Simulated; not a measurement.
# HC2: what a guessed cell relaxes into, part 2 of 3

Aim: relax a trial structure of HC2 and see where it ends.

DFT PBE+D3(BJ), scalar-relativistic, plane waves, PAW. The steps go on from the part before.

## Step 4: A loose first relaxation

Contents of input.yaml:

```yaml
crystal:
  lattice:
    - [3.02498249, 0.0, 0.0]
    - [0.0, 3.02498249, 0.0]
    - [0.0, 0.0, 3.94028398]
  atoms:
    - { symbol: H, position: [0.5, 0.5, 0.0] }
    - { symbol: C, position: [0.5, 0.5, 0.28140623] }
    - { symbol: C, position: [0.5, 0.5, 0.71859377] }
basis:
  ecutwfc: 420
kpoints:
  mp_grid: { grid: [6, 6, 4] }
hamiltonian:
  xc: pbe
  dispersion: d3bj
scf:
  occupations: { method: gaussian, width: 0.1 }
  lower_state_search: "off"
output:
  forces: true
  stress: true
  eigenvalues: true
relax:
  adjacent_minimum: "off"
  f_tol: 0.04
  max_steps: 70
  cell: { stress_tol: 0.4 }
```

On the command line:

```bash
$ dft run input.yaml --threads 1 --pin off --max-ram 2560MiB --backend cpu --events-out ev --progress --plain --runs-dir out
```

The log of the run:

```text
Warning: RAYON_NUM_THREADS=1 ignored (pool sized by the plan → 1); use --threads N
Engine: dft, x86_64-unknown-linux-gnu
Pseudopotentials: kind: paw
Pseudopotential: H, paw, valence charge 1, recommended cutoff 420 eV (normal), H.paw
Pseudopotential: C, paw, valence charge 4, recommended cutoff 420 eV (normal), C.paw
Functional definition: PBE
  parameter kappa = 0.804
  parameter beta = 0.06672455060314922
  exchange = pbe_x(kappa = kappa, mu = beta*pi^2/3)
  correlation = pbe_c(beta = beta)
Crystal: 3 atoms, lattice volume = 36.056 Å³
Basis set: ecut = 420 eV, 693 PW (Γ), exchange–correlation on 48×48×54 points (8 copies of the dense FFT grid, shifted against one another)
Bands: 9, of which v1, the nominal top of the filled ones, is band 5 counted from 1 (4 counted from 0)
Symmetry: 16 space group operations
Space group: P4/mmm (ITA 123), of the structure as read, at distance tolerance 3.3e-5 Å
k-points: 30 of 144
Non-local potential: H, projectors of the file, l = 0: 2, l = 1: 1
Non-local potential: C, projectors of the file, l = 0: 2, l = 1: 2, l = 2: 1
PAW form: soft (Blöchl's): semilocal exchange-correlation on the pseudo side does not see the compensation charge
PAW one-centre angular grid: H, 110 points (default); XC on 64 Gauss nodes
PAW one-centre angular grid: C, 110 points (default); XC on 64 Gauss nodes
Initial density: superposition of atomic densities (neutral atoms: chi_scale 0, normalization atom), corrected by the library's trained network
Initial wavefunctions: pseudopotential atomic-orbital guess
Functional: x = pbe(κ = 0.804, μ = 0.2195149727645171), c = pbe(β = 0.06672455060314922)
SCF iter   1: F=—  HF=-508.042030 eV  |F-HF|=—  |Δ(HF+E_count)|=         —  Δρ=1.03e-2  dr2=2.06e-2  ethr=1.77e-3  ⟨swp⟩=4.4  Hψ=1658  notcnv=0
preconditioner: auto → LDOS  [metal: Δε(μ)=0.087 eV  Ē_g=11.061 eV  σ=0.100 eV  W_gap=0.45  n_scr=6 (ndim 8)  ℏωp=18.6 eV  f_vac=0.032  D(μ)=0.89/eV (n_scr^D=6)  β→1.0]
SCF iter   2: F=—  HF=-508.044748 eV  |F-HF|=—  |Δ(HF+E_count)|=   2.72e-3  Δρ=2.00e-3  dr2=1.97e-3  ethr=2.29e-4  ⟨swp⟩=2.7  Hψ=750  notcnv=0  defer=4
preconditioner: auto → none  [metal: Δε(μ)=0.060 eV  Ē_g=11.015 eV  σ=0.100 eV  W_gap=0.32  n_scr=6 (ndim 8)  ℏωp=18.6 eV  f_vac=0.006  D(μ)=0.97/eV (n_scr^D=6)  β→0.5]
SCF iter   3: F=—  HF=-508.044562 eV  |F-HF|=—  |Δ(HF+E_count)|=   1.86e-4  Δρ=7.86e-4  dr2=2.76e-4  ethr=2.19e-5  ⟨swp⟩=2.1  Hψ=363  notcnv=0  defer=4
SCF iter   4: F=—  HF=-508.044603 eV  |F-HF|=—  |Δ(HF+E_count)|=   4.11e-5  Δρ=1.97e-4  dr2=1.23e-5  ethr=3.07e-6  ⟨swp⟩=2.4  Hψ=382  notcnv=0  defer=4
SCF iter   5: F=—  HF=-508.044638 eV  |F-HF|=—  |Δ(HF+E_count)|=   3.45e-5  Δρ=3.67e-5  dr2=4.61e-7  ethr=1.36e-7  ⟨swp⟩=2.0  Hψ=396  notcnv=0  defer=4
SCF iter   6: F=-508.044639 eV  HF=-508.044639 eV  |F-HF|=9.62e-9  |Δ(HF+E_count)|=   1.47e-6  Δρ=2.80e-6  dr2=2.76e-9  ethr=1.11e-9  ⟨swp⟩=7.3  Hψ=1431  notcnv=0
SCF 1 converged in 6 iterations: F = -508.044639 eV  dr2 = 2.76e-9
relax step   1: F+E_penalty+E_count = -508.04463921 eV  Δ(F+E_penalty+E_count) = +0.000e0 eV  max|allowed force component| = 1.184e1 eV/Å  Δτ_max = 0.0000 Å  P = -6.788 GPa  Ω = 36.056 Å³  (6 SCF iters, dr2 threshold 1.00e-7 eV, accepted)
Crystal: 3 atoms, lattice volume = 31.773 Å³
Basis set: ecut = 420 eV, 633 PW (Γ), exchange–correlation on 48×48×54 points (8 copies of the dense FFT grid, shifted against one another)
Initial density: handed on by an earlier stage of this run
Initial wavefunctions: those handed on with the density
SCF iter   1: F=—  HF=-511.554151 eV  |F-HF|=—  |Δ(HF+E_count)|=         —  Δρ=5.07e-2  dr2=6.75e-1  ethr=3.10e-3  ⟨swp⟩=5.7  Hψ=1865  notcnv=0
preconditioner: auto → none  [metal: Δε(μ)=0.105 eV  Ē_g=12.749 eV  σ=0.100 eV  W_gap=0.47  n_scr=6 (ndim 8)  ℏωp=19.8 eV  f_vac=0.000  D(μ)=0.48/eV (n_scr^D=2)]
SCF iter   2: F=—  HF=-511.313247 eV  |F-HF|=—  |Δ(HF+E_count)|=   2.41e-1  Δρ=1.90e-2  dr2=7.38e-2  ethr=3.10e-3  ⟨swp⟩=2.9  Hψ=753  notcnv=0  defer=5
SCF iter   3: F=—  HF=-511.292980 eV  |F-HF|=—  |Δ(HF+E_count)|=   2.03e-2  Δρ=2.05e-3  dr2=5.61e-4  ethr=8.19e-4  ⟨swp⟩=2.4  Hψ=517  notcnv=0  defer=5
SCF iter   4: F=—  HF=-511.293373 eV  |F-HF|=—  |Δ(HF+E_count)|=   3.93e-4  Δρ=7.18e-4  dr2=6.20e-5  ethr=6.23e-6  ⟨swp⟩=2.3  Hψ=377  notcnv=0  defer=5
SCF iter   5: F=—  HF=-511.293466 eV  |F-HF|=—  |Δ(HF+E_count)|=   9.27e-5  Δρ=6.12e-5  dr2=1.63e-6  ethr=6.89e-7  ⟨swp⟩=2.6  Hψ=396  notcnv=0  defer=5
SCF iter   6: F=-511.293467 eV  HF=-511.293467 eV  |F-HF|=5.23e-8  |Δ(HF+E_count)|=   1.34e-6  Δρ=1.66e-5  dr2=8.56e-8  ethr=3.33e-9  ⟨swp⟩=7.7  Hψ=1546  notcnv=0
SCF 2 converged in 6 iterations: F = -511.293467 eV  dr2 = 8.56e-8
relax step   2: F+E_penalty+E_count = -511.29346687 eV  Δ(F+E_penalty+E_count) = -3.249e0 eV  max|allowed force component| = 1.092e1 eV/Å  Δτ_max = 0.1260 Å  P = -3.954 GPa  Ω = 31.773 Å³  energy of the carried Pulay correction = +9.618e-3 eV  (6 SCF iters, dr2 threshold 3.00e-7 eV, accepted)
Crystal: 3 atoms, lattice volume = 31.180 Å³
Basis set: ecut = 420 eV, 617 PW (Γ), exchange–correlation on 48×48×54 points (8 copies of the dense FFT grid, shifted against one another)
SCF iter   1: F=—  HF=-511.281884 eV  |F-HF|=—  |Δ(HF+E_count)|=         —  Δρ=1.27e-1  dr2=4.94e0  ethr=3.10e-3  ⟨swp⟩=5.6  Hψ=1859  notcnv=0
preconditioner: auto → LDOS  [metal: Δε(μ)=0.062 eV  Ē_g=15.333 eV  σ=0.100 eV  W_gap=0.33  n_scr=6 (ndim 8)  ℏωp=20.0 eV  f_vac=0.050  D(μ)=1.63/eV (n_scr^D=14)  β→1.0]
SCF iter   2: F=—  HF=-510.379321 eV  |F-HF|=—  |Δ(HF+E_count)|=   9.03e-1  Δρ=1.08e-1  dr2=2.90e0  ethr=3.10e-3  ⟨swp⟩=3.1  Hψ=937  notcnv=0  defer=7
SCF iter   3: F=—  HF=-509.552368 eV  |F-HF|=—  |Δ(HF+E_count)|=   8.27e-1  Δρ=1.04e-2  dr2=2.29e-2  ethr=3.10e-3  ⟨swp⟩=2.5  Hψ=799  notcnv=0  defer=3
SCF iter   4: F=—  HF=-509.552679 eV  |F-HF|=—  |Δ(HF+E_count)|=   3.11e-4  Δρ=3.35e-3  dr2=1.06e-3  ethr=2.55e-4  ⟨swp⟩=1.8  Hψ=551  notcnv=0  defer=4
SCF iter   5: F=—  HF=-509.554279 eV  |F-HF|=—  |Δ(HF+E_count)|=   1.60e-3  Δρ=4.79e-4  dr2=6.02e-5  ethr=1.18e-5  ⟨swp⟩=2.4  Hψ=411  notcnv=0  defer=4
SCF iter   6: F=—  HF=-509.554294 eV  |F-HF|=—  |Δ(HF+E_count)|=   1.49e-5  Δρ=2.04e-4  dr2=9.97e-6  ethr=6.69e-7  ⟨swp⟩=2.5  Hψ=370  notcnv=0  defer=4
SCF iter   7: F=-509.554292 eV  HF=-509.554292 eV  |F-HF|=2.38e-8  |Δ(HF+E_count)|=   2.09e-6  Δρ=2.19e-5  dr2=9.30e-8  ethr=3.33e-9  ⟨swp⟩=4.6  Hψ=1315  notcnv=0
SCF 3 converged in 7 iterations: F = -509.554292 eV  dr2 = 9.30e-8
relax step   3: F+E_penalty+E_count = -509.55429219 eV  Δ(F+E_penalty+E_count) = +1.739e0 eV  max|allowed force component| = 3.156e1 eV/Å  Δτ_max = 0.1949 Å  P = +53.552 GPa  Ω = 31.180 Å³  energy of the carried Pulay correction = +1.105e-2 eV  (7 SCF iters, dr2 threshold 3.00e-7 eV, rejected (line search))
Crystal: 3 atoms, lattice volume = 32.506 Å³
SCF iter   1: F=—  HF=-513.324866 eV  |F-HF|=—  |Δ(HF+E_count)|=         —  Δρ=9.18e-2  dr2=2.92e0  ethr=3.10e-3  ⟨swp⟩=5.6  Hψ=1799  notcnv=0
preconditioner: auto → LDOS  [metal: Δε(μ)=0.033 eV  Ē_g=12.261 eV  σ=0.100 eV  W_gap=0.18  n_scr=6 (ndim 8)  ℏωp=19.5 eV  f_vac=0.039  D(μ)=1.63/eV (n_scr^D=14)  β→1.0]
SCF iter   2: F=—  HF=-512.436653 eV  |F-HF|=—  |Δ(HF+E_count)|=   8.88e-1  Δρ=5.00e-2  dr2=7.14e-1  ethr=3.10e-3  ⟨swp⟩=3.0  Hψ=905  notcnv=0  defer=9
SCF iter   3: F=—  HF=-512.220293 eV  |F-HF|=—  |Δ(HF+E_count)|=   2.16e-1  Δρ=6.05e-3  dr2=1.13e-2  ethr=3.10e-3  ⟨swp⟩=2.5  Hψ=675  notcnv=0  defer=8
SCF iter   4: F=—  HF=-512.224380 eV  |F-HF|=—  |Δ(HF+E_count)|=   4.09e-3  Δρ=8.41e-4  dr2=9.22e-5  ethr=1.25e-4  ⟨swp⟩=2.5  Hψ=575  notcnv=0  defer=5
SCF iter   5: F=—  HF=-512.224699 eV  |F-HF|=—  |Δ(HF+E_count)|=   3.19e-4  Δρ=1.31e-4  dr2=4.58e-6  ethr=1.02e-6  ⟨swp⟩=2.0  Hψ=395  notcnv=0  defer=5
SCF iter   6: F=—  HF=-512.224700 eV  |F-HF|=—  |Δ(HF+E_count)|=   1.54e-6  Δρ=1.37e-5  dr2=2.27e-8  ethr=5.09e-8  ⟨swp⟩=2.3  Hψ=374  notcnv=0  defer=5
SCF iter   7: F=—  HF=-512.224698 eV  |F-HF|=—  |Δ(HF+E_count)|=   2.37e-6  Δρ=1.01e-6  dr2=2.66e-10  ethr=2.13e-11  ⟨swp⟩=7.0  Hψ=1517  notcnv=0
SCF iter   8: F=-512.224698 eV  HF=-512.224698 eV  |F-HF|=1.36e-12  |Δ(HF+E_count)|=  8.21e-10  Δρ=1.13e-7  dr2=3.68e-12  ethr=2.95e-12  ⟨swp⟩=2.0  Hψ=865  notcnv=0
SCF 4 converged in 8 iterations: F = -512.224698 eV  dr2 = 3.68e-12
relax step   4: F+E_penalty+E_count = -512.22469809 eV  Δ(F+E_penalty+E_count) = -9.312e-1 eV  max|allowed force component| = 5.991e0 eV/Å  Δτ_max = 0.0586 Å  P = -6.139 GPa  Ω = 32.506 Å³  energy of the carried Pulay correction = +7.885e-3 eV  (8 SCF iters, accepted)
Crystal: 3 atoms, lattice volume = 30.959 Å³
Basis set: ecut = 420 eV, 609 PW (Γ), exchange–correlation on 48×48×54 points (8 copies of the dense FFT grid, shifted against one another)
SCF iter   1: F=—  HF=-512.554766 eV  |F-HF|=—  |Δ(HF+E_count)|=         —  Δρ=3.37e-2  dr2=2.93e-1  ethr=3.10e-3  ⟨swp⟩=5.9  Hψ=1765  notcnv=0
preconditioner: auto → none  [insulator: Δε(μ)=0.163 eV  Ē_g=13.528 eV  σ=0.100 eV  W_gap=0.58  n_scr=2 (ndim 8)  ℏωp=20.0 eV  f_vac=0.029  D(μ)=0.34/eV (n_scr^D=0)  ε∞_Penn≈3.2]
SCF iter   2: F=—  HF=-512.441642 eV  |F-HF|=—  |Δ(HF+E_count)|=   1.13e-1  Δρ=8.93e-3  dr2=1.19e-2  ethr=3.10e-3  ⟨swp⟩=2.8  Hψ=725  notcnv=0  defer=4
SCF iter   3: F=—  HF=-512.439823 eV  |F-HF|=—  |Δ(HF+E_count)|=   1.82e-3  Δρ=2.76e-3  dr2=8.41e-4  ethr=1.32e-4  ⟨swp⟩=2.1  Hψ=384  notcnv=0  defer=5
SCF iter   4: F=—  HF=-512.440010 eV  |F-HF|=—  |Δ(HF+E_count)|=   1.87e-4  Δρ=4.05e-4  dr2=1.48e-5  ethr=9.35e-6  ⟨swp⟩=2.0  Hψ=365  notcnv=0  defer=5
SCF iter   5: F=—  HF=-512.440022 eV  |F-HF|=—  |Δ(HF+E_count)|=   1.14e-5  Δρ=4.49e-5  dr2=2.20e-7  ethr=3.33e-9  ⟨swp⟩=5.6  Hψ=1658  notcnv=0
SCF iter   6: F=-512.440022 eV  HF=-512.440022 eV  |F-HF|=5.02e-9  |Δ(HF+E_count)|=   3.01e-7  Δρ=4.57e-6  dr2=4.04e-9  ethr=2.44e-9  ⟨swp⟩=2.8  Hψ=1007  notcnv=0
SCF 5 converged in 6 iterations: F = -512.440022 eV  dr2 = 4.04e-9
relax step   5: F+E_penalty+E_count = -512.44002202 eV  Δ(F+E_penalty+E_count) = -2.153e-1 eV  max|allowed force component| = 4.372e0 eV/Å  Δτ_max = 0.0678 Å  P = +8.492 GPa  Ω = 30.959 Å³  energy of the carried Pulay correction = +1.158e-2 eV  (6 SCF iters, dr2 threshold 3.00e-7 eV, accepted)
Crystal: 3 atoms, lattice volume = 30.274 Å³
Basis set: ecut = 420 eV, 601 PW (Γ), exchange–correlation on 48×48×54 points (8 copies of the dense FFT grid, shifted against one another)
iter 1 solved again at ethr=5.14e-4 eV; its pass at ethr=3.10e-3 eV (dr2=4.63e-2 eV) is discarded
SCF iter   1: F=—  HF=-512.572855 eV  |F-HF|=—  |Δ(HF+E_count)|=         —  Δρ=1.31e-2  dr2=4.34e-2  ethr=5.14e-4  ⟨swp⟩=1.0  Hψ=2258  notcnv=0
preconditioner: auto → LDOS  [insulator: Δε(μ)=0.197 eV  Ē_g=12.963 eV  σ=0.100 eV  W_gap=0.81  n_scr=2 (ndim 8)  ℏωp=20.2 eV  f_vac=0.022  D(μ)=0.55/eV (n_scr^D=2)  ε∞_Penn≈3.4  β→1.0]
SCF iter   2: F=—  HF=-512.563790 eV  |F-HF|=—  |Δ(HF+E_count)|=   9.07e-3  Δρ=6.26e-3  dr2=1.55e-2  ethr=4.82e-4  ⟨swp⟩=2.1  Hψ=539  notcnv=0
preconditioner: auto → none  [insulator: Δε(μ)=0.266 eV  Ē_g=13.073 eV  σ=0.100 eV  W_gap=0.79  n_scr=2 (ndim 8)  ℏωp=20.2 eV  f_vac=0.027  D(μ)=0.31/eV (n_scr^D=0)  ε∞_Penn≈3.4  β→0.5]
SCF iter   3: F=—  HF=-512.557719 eV  |F-HF|=—  |Δ(HF+E_count)|=   6.07e-3  Δρ=8.78e-4  dr2=7.24e-5  ethr=1.72e-4  ⟨swp⟩=2.3  Hψ=583  notcnv=0  defer=2
SCF iter   4: F=—  HF=-512.557818 eV  |F-HF|=—  |Δ(HF+E_count)|=   9.86e-5  Δρ=1.86e-4  dr2=2.40e-6  ethr=8.04e-7  ⟨swp⟩=2.5  Hψ=429  notcnv=0  defer=2
SCF iter   5: F=-512.557827 eV  HF=-512.557827 eV  |F-HF|=6.53e-8  |Δ(HF+E_count)|=   9.57e-6  Δρ=1.58e-5  dr2=2.59e-8  ethr=3.33e-9  ⟨swp⟩=7.0  Hψ=1528  notcnv=0
SCF 6 converged in 5 iterations: F = -512.557827 eV  dr2 = 2.59e-8
relax step   6: F+E_penalty+E_count = -512.55782743 eV  Δ(F+E_penalty+E_count) = -1.178e-1 eV  max|allowed force component| = 8.080e-1 eV/Å  Δτ_max = 0.0208 Å  P = -1.568 GPa  Ω = 30.274 Å³  energy of the carried Pulay correction = +1.328e-2 eV  (5 SCF iters, dr2 threshold 3.00e-7 eV, accepted)
Crystal: 3 atoms, lattice volume = 29.700 Å³
iter 1 solved again at ethr=4.87e-5 eV; its pass at ethr=3.10e-3 eV (dr2=4.38e-3 eV) is discarded
SCF iter   1: F=—  HF=-512.566092 eV  |F-HF|=—  |Δ(HF+E_count)|=         —  Δρ=3.85e-3  dr2=4.12e-3  ethr=4.87e-5  ⟨swp⟩=2.0  Hψ=2083  notcnv=0
preconditioner: auto → LDOS  [insulator: Δε(μ)=0.214 eV  Ē_g=13.132 eV  σ=0.100 eV  W_gap=0.80  n_scr=2 (ndim 8)  ℏωp=20.4 eV  f_vac=0.022  D(μ)=0.42/eV (n_scr^D=2)  ε∞_Penn≈3.4  β→1.0]
SCF iter   2: F=—  HF=-512.565057 eV  |F-HF|=—  |Δ(HF+E_count)|=   1.04e-3  Δρ=1.81e-3  dr2=1.15e-3  ethr=4.57e-5  ⟨swp⟩=2.0  Hψ=399  notcnv=0
SCF iter   3: F=—  HF=-512.564611 eV  |F-HF|=—  |Δ(HF+E_count)|=   4.46e-4  Δρ=2.13e-4  dr2=1.51e-5  ethr=1.28e-5  ⟨swp⟩=2.1  Hψ=354  notcnv=0
SCF iter   4: F=—  HF=-512.564591 eV  |F-HF|=—  |Δ(HF+E_count)|=   1.97e-5  Δρ=3.50e-5  dr2=1.63e-7  ethr=3.33e-9  ⟨swp⟩=4.7  Hψ=1498  notcnv=0
SCF iter   5: F=-512.564591 eV  HF=-512.564591 eV  |F-HF|=9.80e-10  |Δ(HF+E_count)|=   2.00e-7  Δρ=2.19e-6  dr2=7.75e-10  ethr=1.81e-9  ⟨swp⟩=2.0  Hψ=922  notcnv=0
SCF 7 converged in 5 iterations: F = -512.564591 eV  dr2 = 7.75e-10
relax step   7: F+E_penalty+E_count = -512.56459142 eV  Δ(F+E_penalty+E_count) = -6.764e-3 eV  max|allowed force component| = 6.147e-2 eV/Å  Δτ_max = 0.0054 Å  P = -0.110 GPa  Ω = 29.700 Å³  energy of the carried Pulay correction = +1.473e-2 eV  (5 SCF iters, dr2 threshold 3.00e-7 eV, accepted)
Crystal: 3 atoms, lattice volume = 29.769 Å³
iter 1 solved again at ethr=1.38e-7 eV; its pass at ethr=3.10e-3 eV (dr2=1.24e-5 eV) is discarded
SCF iter   1: F=—  HF=-512.564475 eV  |F-HF|=—  |Δ(HF+E_count)|=         —  Δρ=1.92e-4  dr2=8.85e-6  ethr=1.38e-7  ⟨swp⟩=2.3  Hψ=2080  notcnv=0
preconditioner: auto → none  [insulator: Δε(μ)=0.218 eV  Ē_g=13.117 eV  σ=0.100 eV  W_gap=0.80  n_scr=2 (ndim 8)  ℏωp=20.4 eV  f_vac=0.027  D(μ)=0.40/eV (n_scr^D=0)  ε∞_Penn≈3.4]
SCF iter   2: F=—  HF=-512.564463 eV  |F-HF|=—  |Δ(HF+E_count)|=   1.18e-5  Δρ=7.77e-5  dr2=9.78e-7  ethr=9.83e-8  ⟨swp⟩=2.5  Hψ=375  notcnv=0
SCF iter   3: F=-512.564463 eV  HF=-512.564463 eV  |F-HF|=5.73e-8  |Δ(HF+E_count)|=   6.03e-7  Δρ=2.35e-5  dr2=7.13e-8  ethr=3.33e-9  ⟨swp⟩=5.6  Hψ=1371  notcnv=0
SCF 8 converged in 3 iterations: F = -512.564463 eV  dr2 = 7.13e-8
relax step   8: F+E_penalty+E_count = -512.56446349 eV  Δ(F+E_penalty+E_count) = +1.279e-4 eV  max|allowed force component| = 5.394e-3 eV/Å  Δτ_max = 0.0002 Å  P = -0.012 GPa  Ω = 29.769 Å³  energy of the carried Pulay correction = +1.455e-2 eV  (3 SCF iters, dr2 threshold 3.00e-7 eV, accepted)
Basis set: ecut = 420 eV, 601 PW (Γ), exchange–correlation on 40×40×54 points (8 copies of the dense FFT grid, shifted against one another)
Initial wavefunctions: pseudopotential atomic-orbital guess (no wavefunctions were taken with the density)
iter 1 solved again at ethr=3.29e-7 eV; its pass at ethr=3.10e-3 eV (dr2=2.96e-5 eV) is discarded
SCF iter   1: F=—  HF=-512.558844 eV  |F-HF|=—  |Δ(HF+E_count)|=         —  Δρ=5.12e-4  dr2=9.54e-6  ethr=3.29e-7  ⟨swp⟩=3.0  Hψ=2383  notcnv=0
preconditioner: auto → none  [insulator: Δε(μ)=0.218 eV  Ē_g=13.117 eV  σ=0.100 eV  W_gap=0.80  n_scr=2 (ndim 8)  ℏωp=20.4 eV  f_vac=0.028  D(μ)=0.40/eV (n_scr^D=0)  ε∞_Penn≈3.4]
SCF iter   2: F=—  HF=-512.558854 eV  |F-HF|=—  |Δ(HF+E_count)|=   9.12e-6  Δρ=2.56e-4  dr2=2.13e-6  ethr=1.06e-7  ⟨swp⟩=2.2  Hψ=403  notcnv=0
SCF iter   3: F=—  HF=-512.558870 eV  |F-HF|=—  |Δ(HF+E_count)|=   1.62e-5  Δρ=2.11e-5  dr2=3.11e-8  ethr=2.36e-8  ⟨swp⟩=2.0  Hψ=396  notcnv=0
SCF iter   4: F=—  HF=-512.558869 eV  |F-HF|=—  |Δ(HF+E_count)|=   5.60e-7  Δρ=3.48e-6  dr2=2.49e-9  ethr=2.13e-11  ⟨swp⟩=6.1  Hψ=1267  notcnv=0
SCF iter   5: F=-512.558869 eV  HF=-512.558869 eV  |F-HF|=2.25e-10  |Δ(HF+E_count)|=  8.93e-10  Δρ=1.03e-6  dr2=8.38e-11  ethr=2.13e-11  ⟨swp⟩=4.1  Hψ=781  notcnv=0
SCF 9 converged in 5 iterations: F = -512.558869 eV  dr2 = 8.38e-11
relax step   9: F+E_penalty+E_count = -512.55886927 eV  Δ(F+E_penalty+E_count) = +5.594e-3 eV  max|allowed force component| = 6.578e-3 eV/Å  Δτ_max = 0.0000 Å  P = -0.320 GPa  Ω = 29.769 Å³  stress off target by 3.77e-1 GPa  SCF on the basis re-selected at this cell (its energy is not comparable with the rows above)  (5 SCF iters)
basis re-selected at this cell: Δ(F+E_penalty+E_count) = +5.594e-3 eV, ΔP = -0.307 GPa vs the last step (what re-selecting the basis moved, of the pressure what is left beyond the Pulay correction that the steps carried, after the strain that the cell walked since its last selection, with what the two solves' SCF thresholds leave and, on support functions, any second-order correction that the steps lacked; it is no measure of the basis error at this ecutwfc). The dense FFT grid was sized anew with the basis: this SCF ran on 20×20×27 points, the steps before it on 24×24×27, so part of this shift can come from that change (see relax.cell in the input reference). This SCF's stress stands 3.77e-1 GPa from its target on what of the cell is left free (relax.cell.stress_tol is 4.00e-1 GPa) and its largest allowed force component is 6.58e-3 eV/Å (relax.f_tol is 4.00e-2 eV/Å): within both
SCF converged after 5 iterations
Free energy (F): -512.558869 eV
Harris-Foulkes:  -512.558869 eV  (|F-HF|=2.25e-10)
Internal energy: -512.556852 eV  (E = F + TS)
E sigma→0 (E₀):  -512.557860 eV
Entropy (-TS):   -0.002018 eV (-0.673 meV/atom)
Fermi energy:    1.841934 eV
--- Per-component energies (eV) ---
  E_band       = -37.272092
  E_kinetic    = 180.373959
  E_local      = -296.950024  (includes V_loc(G=0)·N_el)
  E_nonlocal   = 58.431237
  E_hartree    = 78.874801
  E_xc         = -100.767881
  E_vxc        = -124.705132  (∫ρ·V_xc dr)
  E_paw        = -197.607680  (= ΣΔE_a)
  E_vpaw       = -12.170826  (= ΣTr[D̂ρ^β])
  E_aug_tail   = -0.000942  (compensation charges beyond the density's cutoff)
  E_ewald      = -234.576941
  E_disp       = -0.333381  (pairwise vdW)
  E_smearing   = -0.002018  (= −TS)
  E_closure    = 0.000000  (closes the sum)
  Σ components = -512.558869   (vs F -512.558869, Δ=0.00e0)
--- Forces (eV/Å), atoms counted from 1 ---
  atom   1  H      0.00000000     0.00000000     0.00000000
  atom   2  C      0.00000000     0.00000000    -0.00657809
  atom   3  C      0.00000000     0.00000000     0.00657809
  max |Σ_I F_I| component: 8.67e-19 eV/Å
--- Stress (GPa, compression-positive) ---
       -0.376536       0.000000       0.000000
        0.000000      -0.376536       0.000000
        0.000000       0.000000      -0.205552
  P = ⅓ Tr σ = -0.3195 GPa (-3.195 kbar)
--- Band table (eV; the first three rows and the last of 30) ---
  k-point 0: bands = ["-12.8926", "-5.7139", "-3.0073", "2.1070", "2.1070", "9.6891", "9.6891", "10.3740", "13.7065"]
  k-point 1: bands = ["-12.7029", "-7.0691", "-1.1727", "2.2176", "2.2176", "9.2350", "9.2350", "9.9860", "13.1938"]
  k-point 2: bands = ["-12.4770", "-7.9648", "0.3566", "2.3368", "2.3368", "8.8083", "8.8083", "9.0779", "13.5402"]
  k-point 29: bands = ["-10.3892", "-5.4990", "-1.1674", "-1.1674", "2.0700", "4.6842", "4.6842", "11.4449", "11.8688"]
--- Relaxed structure (8 steps of the walk, 7 accepted, 1 SCFs on fresh bases) ---
  F+E_penalty+E_count = -512.55886927 eV   max|allowed force component| = 6.578e-3 eV/Å   (the final SCF, on the basis selected at the relaxed cell)
  cell:  # Å, volume = 29.7691 Å³
    - [2.724521254010934, 2.424794646454841e-34, 0.0]
    - [2.424794646454841e-34, 2.724521254010934, 0.0]
    - [0.0, 0.0, 4.01037980313531]
  atoms:
    - { symbol: H, position: [0.5, 0.5, -2.6461064595828787e-18] }
    - { symbol: C, position: [0.5, 0.5, 0.3416132415178898] }
    - { symbol: C, position: [0.5, 0.5, 0.6583867584821103] }
```

Wall time 18 s (1 thread of Intel Xeon at 2.50GHz (Skylake/Cascade Lake), shared host); peak memory 0.31 GiB.

Step by step:

```
step  energy from step 1 (eV/cell)  largest force component (eV/Å)  pressure (GPa)  volume (Å³)
   1                        0.0000                         11.8411           -6.79        36.06
   2                       -3.2488                         10.9151           -3.95        31.77
   3                       -1.5097                         31.5587           53.55        31.18
   4                       -4.1801                          5.9915           -6.14        32.51
   5                       -4.3954                          4.3718            8.49        30.96
   6                       -4.5132                          0.8080           -1.57        30.27
   7                       -4.5200                          0.0615           -0.11        29.70
   8                       -4.5198                          0.0054           -0.01        29.77
   9                       -4.5142                          0.0066           -0.32        29.77
```

Step 1 is the start. Step 9 repeats the geometry before it on a plane-wave basis chosen anew for that cell, so its energy need not be comparable with the rows above. Step 3 was tried and not accepted.

|  | before | after | change |
| --- | --- | --- | --- |
| a (Å) | 3.025 | 2.725 | -9.9 % |
| b (Å) | 3.025 | 2.725 | -9.9 % |
| c (Å) | 3.940 | 4.010 | +1.8 % |
| volume (Å³/atom) | 12.02 | 9.92 | -17.4 % |
| shortest distance (Å) | 1.109 | 1.270 | +14.6 % |
| space group (0.01 Å) | P4/mmm | P4/mmm | same |

The run keeps the 16 symmetry operations of the start, so it could not have lowered the symmetry.

(Continued in part 3 of 3.)
